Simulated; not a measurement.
# Pb: one candidate structure, part 2 of 2

Where does Pb go from the start given, samarium (9R) type (R-3m, No. 166)?

DFT PBE, scalar-relativistic, plane waves, PAW. The steps go on from the part before.

## Step 4: Second relaxation

input.yaml

```yaml
crystal:
  lattice:
    - [1.7810730087, 1.028302981, 8.7280082182]
    - [-1.7810730087, 1.028302981, 8.7280082182]
    - [0.0, -2.056605962, 8.7280082182]
  atoms:
    - { symbol: Pb, position: [0.0, 0.0, 0.0] }
    - { symbol: Pb, position: [0.2229733692, 0.2229733692, 0.2229733692] }
    - { symbol: Pb, position: [0.7770266308, 0.7770266308, 0.7770266308] }
basis:
  ecutwfc: 420
kpoints:
  mp_grid: { grid: [15, 15, 15] }
hamiltonian:
  xc: pbe
scf:
  occupations: { method: gaussian, width: 0.1 }
output:
  forces: true
  stress: true
  eigenvalues: true
relax:
  adjacent_minimum: "off"
  f_tol: 0.01
  max_steps: 80
  cell: { stress_tol: 0.05 }
```

What it wrote:

```text
Warning: RAYON_NUM_THREADS=1 ignored (pool sized by the plan → 1); use --threads N
basis.fft_grid_basis auto: the FFT boxes are laid along the combinations [[1, 0, -1], [0, 1, -1], [0, 0, 1]] of the cell's own vectors, 3.562, 3.562 and 8.967 Å long. The dense box has 24×24×60 points. Along the cell's own vectors, as sized, it would have 60×60×60, 6.25 times as many. Of the 12 symmetry operations that the crystal satisfies within crystal.symmetry.tolerance (time reversal apart; of a slab, those that keep its plane) the dense box along the cell's own vectors carries 12, and the one as laid loses 8 of those. basis.fft_grid_basis: typed keeps the cell's own vectors: state it where this run's energies or levels are differenced outside the engine with another run's, or held beside a run that keeps those vectors.
Engine: dft, aarch64-unknown-linux-gnu
Pseudopotentials: kind: paw
Pseudopotential: Pb, paw, valence charge 14, recommended cutoff 420 eV (normal), Pb.paw
Functional definition: PBE
  parameter kappa = 0.804
  parameter beta = 0.06672455060314922
  exchange = pbe_x(kappa = kappa, mu = beta*pi^2/3)
  correlation = pbe_c(beta = beta)
Crystal: 3 atoms, lattice volume = 95.911 Å³
Basis set: ecut = 420 eV, 1835 PW (Γ), FFT grids on a1−a3, a2−a3, a3, exchange–correlation on 48×48×120 points (8 copies of the dense FFT grid, shifted against one another)
Bands: 26, of which v1, the nominal top of the filled ones, is band 21 counted from 1 (20 counted from 0)
Symmetry: 12 space group operations
Space group: R-3m (ITA 166), of the structure as read, at distance tolerance 4.6e-5 Å
k-points: 344 of 3375
Non-local potential: Pb, projectors of the file, l = 0: 2, l = 1: 2, l = 2: 2, l = 3: 2
PAW form: soft (Blöchl's): semilocal exchange-correlation on the pseudo side does not see the compensation charge
PAW one-centre angular grid: Pb, 590 points (default); XC on 64 Gauss nodes
Initial density: superposition of atomic densities (neutral atoms: chi_scale 0, normalization atom), corrected by the library's trained network
Initial wavefunctions: pseudopotential atomic-orbital guess
Functional: x = pbe(κ = 0.804, μ = 0.2195149727645171), c = pbe(β = 0.06672455060314922)
SCF iter   1: F=—  HF=-35719.219338 eV  |F-HF|=—  |Δ(HF+E_count)|=         —  Δρ=6.28e-4  dr2=4.03e-4  ethr=1.77e-3  ⟨swp⟩=6.8  Hψ=42347  notcnv=0
preconditioner: auto → Kerker (q_TF=auto, 2.378 Å⁻¹)  [metal: Δε(μ)=0.002 eV  Ē_g=16.208 eV  σ=0.100 eV  W_gap=0.01  n_scr=30 (ndim 8)  ℏωp=24.6 eV  f_vac=0.000  D(μ)=1.76/eV (n_scr^D=4)]
SCF iter   2: F=—  HF=-35719.216657 eV  |F-HF|=—  |Δ(HF+E_count)|=   2.68e-3  Δρ=4.90e-4  dr2=2.40e-4  ethr=9.59e-7  ⟨swp⟩=2.3  Hψ=19099  notcnv=0
SCF iter   3: F=—  HF=-35719.216746 eV  |F-HF|=—  |Δ(HF+E_count)|=   8.90e-5  Δρ=2.25e-4  dr2=7.74e-5  ethr=5.71e-7  ⟨swp⟩=1.8  Hψ=10424  notcnv=0
SCF iter   4: F=—  HF=-35719.216762 eV  |F-HF|=—  |Δ(HF+E_count)|=   1.56e-5  Δρ=9.08e-5  dr2=6.80e-6  ethr=1.84e-7  ⟨swp⟩=2.1  Hψ=11205  notcnv=0
SCF iter   5: F=—  HF=-35719.216761 eV  |F-HF|=—  |Δ(HF+E_count)|=   1.07e-6  Δρ=2.73e-5  dr2=6.29e-7  ethr=1.62e-8  ⟨swp⟩=3.0  Hψ=16721  notcnv=0
SCF iter   6: F=-35719.216761 eV  HF=-35719.216761 eV  |F-HF|=2.66e-8  |Δ(HF+E_count)|=   2.32e-7  Δρ=5.66e-6  dr2=3.70e-8  ethr=2.38e-10  ⟨swp⟩=6.4  Hψ=44635  notcnv=0
SCF 1 converged in 6 iterations: F = -35719.216761 eV  dr2 = 3.70e-8
relax step   1: F+E_penalty+E_count = -35719.21676055 eV  Δ(F+E_penalty+E_count) = +0.000e0 eV  max|allowed force component| = 1.779e-3 eV/Å  Δτ_max = 0.0000 Å  P = -0.003 GPa  Ω = 95.911 Å³  (6 SCF iters, dr2 threshold 1.00e-7 eV, accepted)
Initial density: handed on by an earlier stage of this run
Initial wavefunctions: pseudopotential atomic-orbital guess (no wavefunctions were taken with the density)
iter 1 solved again at ethr=1.31e-7 eV; its pass at ethr=3.10e-3 eV (dr2=5.51e-5 eV) is discarded
SCF iter   1: F=—  HF=-35719.216767 eV  |F-HF|=—  |Δ(HF+E_count)|=         —  Δρ=5.73e-6  dr2=3.79e-8  ethr=1.31e-7  ⟨swp⟩=3.2  Hψ=68482  notcnv=0
preconditioner: auto → Kerker (q_TF=auto, 2.378 Å⁻¹)  [metal: Δε(μ)=0.008 eV  Ē_g=16.208 eV  σ=0.100 eV  W_gap=0.05  n_scr=30 (ndim 8)  ℏωp=24.6 eV  f_vac=0.000  D(μ)=1.76/eV (n_scr^D=4)]
SCF iter   2: F=—  HF=-35719.216761 eV  |F-HF|=—  |Δ(HF+E_count)|=   6.17e-6  Δρ=2.78e-6  dr2=1.03e-8  ethr=9.01e-11  ⟨swp⟩=2.4  Hψ=16461  notcnv=0
SCF iter   3: F=—  HF=-35719.216761 eV  |F-HF|=—  |Δ(HF+E_count)|=  4.73e-10  Δρ=1.12e-6  dr2=1.43e-9  ethr=2.45e-11  ⟨swp⟩=2.1  Hψ=15008  notcnv=0
SCF iter   4: F=—  HF=-35719.216761 eV  |F-HF|=—  |Δ(HF+E_count)|=  2.40e-10  Δρ=1.63e-7  dr2=3.66e-11  ethr=3.40e-12  ⟨swp⟩=3.0  Hψ=16260  notcnv=0
SCF iter   5: F=-35719.216761 eV  HF=-35719.216761 eV  |F-HF|=1.46e-11  |Δ(HF+E_count)|=  1.46e-11  Δρ=8.24e-8  dr2=7.81e-12  ethr=1.00e-12  ⟨swp⟩=7.3  Hψ=47827  notcnv=0
SCF 2 converged in 5 iterations: F = -35719.216761 eV  dr2 = 7.81e-12
relax step   2: F+E_penalty+E_count = -35719.21676057 eV  Δ(F+E_penalty+E_count) = -1.625e-8 eV  max|allowed force component| = 1.785e-3 eV/Å  Δτ_max = 0.0000 Å  P = -0.003 GPa  Ω = 95.911 Å³  stress off target by 2.77e-2 GPa  SCF on the basis re-selected at this cell (its energy is not comparable with the rows above)  (5 SCF iters)
basis re-selected at this cell: Δ(F+E_penalty+E_count) = -1.625e-8 eV, ΔP = -0.000 GPa vs the last step (what re-selecting the basis moved, of the pressure what is left beyond the Pulay correction that the steps carried, after the strain that the cell walked since its last selection, with what the two solves' SCF thresholds leave and, on support functions, any second-order correction that the steps lacked; it is no measure of the basis error at this ecutwfc). This SCF's stress stands 2.77e-2 GPa from its target on what of the cell is left free (relax.cell.stress_tol is 5.00e-2 GPa) and its largest allowed force component is 1.78e-3 eV/Å (relax.f_tol is 1.00e-2 eV/Å): within both
SCF converged after 5 iterations
Free energy (F): -35719.216761 eV
Harris-Foulkes:  -35719.216761 eV  (|F-HF|=1.46e-11)
Internal energy: -35719.207957 eV  (E = F + TS)
E sigma→0 (E₀):  -35719.212359 eV
Entropy (-TS):   -0.008803 eV (-2.934 meV/atom)
Fermi energy:    10.211427 eV
--- Per-component energies (eV) ---
  E_band       = -140.774534
  E_kinetic    = 864.988380
  E_local      = -3151.176517  (includes V_loc(G=0)·N_el)
  E_nonlocal   = 1048.576679
  E_hartree    = 1248.491787
  E_xc         = -661.640546
  E_vxc        = -396.518591  (∫ρ·V_xc dr)
  E_paw        = -31216.326065  (= ΣΔE_a)
  E_vpaw       = -1003.628149  (= ΣTr[D̂ρ^β])
  E_aug_tail   = 0.000150  (compensation charges beyond the density's cutoff)
  E_ewald      = -3852.121825
  E_smearing   = -0.008803  (= −TS)
  E_closure    = 0.000000  (closes the sum)
  Σ components = -35719.216761   (vs F -35719.216761, Δ=0.00e0)
--- Forces (eV/Å), atoms counted from 1 ---
  atom   1  Pb    -0.00000000     0.00000000     0.00000000
  atom   2  Pb     0.00000000     0.00000000     0.00178475
  atom   3  Pb     0.00000000    -0.00000000    -0.00178475
  max |Σ_I F_I| component: 4.63e-18 eV/Å
--- Stress (GPa, compression-positive) ---
       -0.017948       0.000000       0.000000
        0.000000      -0.017948       0.000000
        0.000000       0.000000       0.027746
  P = ⅓ Tr σ = -0.0027 GPa (-0.027 kbar)
--- Band table (eV; the first three rows and the last of 344) ---
  k-point 0: bands = ["-6.8650", "-6.8643", "-6.8413", "-6.8410", "-6.8410", "-6.8340", "-6.8340", "-6.8223", "-6.8223", "-6.7493", "-6.7493", "-6.6709", "-6.6709", "-6.6391", "-6.6391", "-1.2038", "0.7043", "0.8027", "8.6799", "8.7314", "15.8390", "15.8390", "15.8684", "15.8684", "17.1612", "17.1612"]
  k-point 1: bands = ["-6.8653", "-6.8603", "-6.8485", "-6.8406", "-6.8327", "-6.8253", "-6.8236", "-6.8205", "-6.8158", "-6.7523", "-6.7502", "-6.6759", "-6.6703", "-6.6431", "-6.6390", "-1.1308", "0.7273", "0.9140", "8.5917", "8.9426", "14.8438", "15.2063", "15.4759", "15.7138", "16.5026", "17.1877"]
  k-point 2: bands = ["-6.8766", "-6.8639", "-6.8455", "-6.8299", "-6.8181", "-6.8129", "-6.8056", "-6.8019", "-6.7976", "-6.7592", "-6.7476", "-6.6862", "-6.6688", "-6.6541", "-6.6385", "-0.9120", "0.8574", "1.1828", "8.6042", "9.2706", "13.1784", "13.8070", "14.8521", "15.1514", "15.1982", "16.8809"]
  k-point 343: bands = ["-6.8680", "-6.8617", "-6.8488", "-6.8410", "-6.8383", "-6.8273", "-6.8207", "-6.8146", "-6.8089", "-6.7365", "-6.7344", "-6.7084", "-6.7051", "-6.6281", "-6.6210", "-0.6673", "-0.5852", "2.1794", "6.3360", "13.1682", "13.3918", "14.6051", "15.1805", "15.8856", "16.1917", "16.3700"]
--- Relaxed structure (1 steps of the walk, 1 accepted, 1 SCFs on fresh bases) ---
  F+E_penalty+E_count = -35719.21676057 eV   max|allowed force component| = 1.785e-3 eV/Å   (the final SCF, on the basis selected at the relaxed cell)
  cell:  # Å, volume = 95.9112 Å³
    - [1.7810730086832665, 1.028302981009661, 8.7280082182]
    - [-1.7810730086832665, 1.028302981009661, 8.7280082182]
    - [0.0, -2.056605962019322, 8.7280082182]
  atoms:
    - { symbol: Pb, position: [0.0, 0.0, 0.0] }
    - { symbol: Pb, position: [0.22297336919999997, 0.22297336919999997, 0.22297336919999997] }
    - { symbol: Pb, position: [0.7770266308, 0.7770266308, 0.7770266308] }
```

Wall time 90 s (1 thread of an Arm CPU, shared host); peak memory 0.84 GiB.

The steps of the relaxation:

```
step  E - E(step 1) (eV/cell)  largest force component (eV/Å)  pressure (GPa)  volume (Å³)
   1                   0.0000                          0.0018            0.00        95.91
   2                   0.0000                          0.0018            0.00        95.91
```

Step 1 is the start. Step 2 repeats the geometry before it on a plane-wave basis chosen anew for that cell, so its energy need not be comparable with the rows above.

Lengths and angles in the start's conventional setting:

|  | before | after | change |
| --- | --- | --- | --- |
| a (Å) | 3.562 | 3.562 | 0.0 % |
| b (Å) | 3.562 | 3.562 | 0.0 % |
| c (Å) | 26.184 | 26.184 | 0.0 % |
| volume (Å³/atom) | 31.97 | 31.97 | 0.0 % |
| shortest distance (Å) | 3.547 | 3.547 | 0.0 % |
| space group (0.01 Å) | R-3m | R-3m | same |

The run keeps the 12 symmetry operations of the start, so it could not have lowered the symmetry.

## Step 5: Results

The summary covers parts 1 to 2. Changes of volume or cell count from the first structure of part 1.

| quantity | value |
| --- | --- |
| cell (conventional) | a = 3.562 Å, b = 3.562 Å, c = 26.184 Å, α = 90.00°, β = 90.00°, γ = 120.00° |
| space group | R-3m (No. 166) |
| volume | 31.97 Å³/atom |
| gap on the mesh | none (metal) |

In words: The space group stayed R-3m, and from the first guess the volume went from 36.08 to 31.97 Å³/atom. The runs treat Pb without spin-orbit coupling.
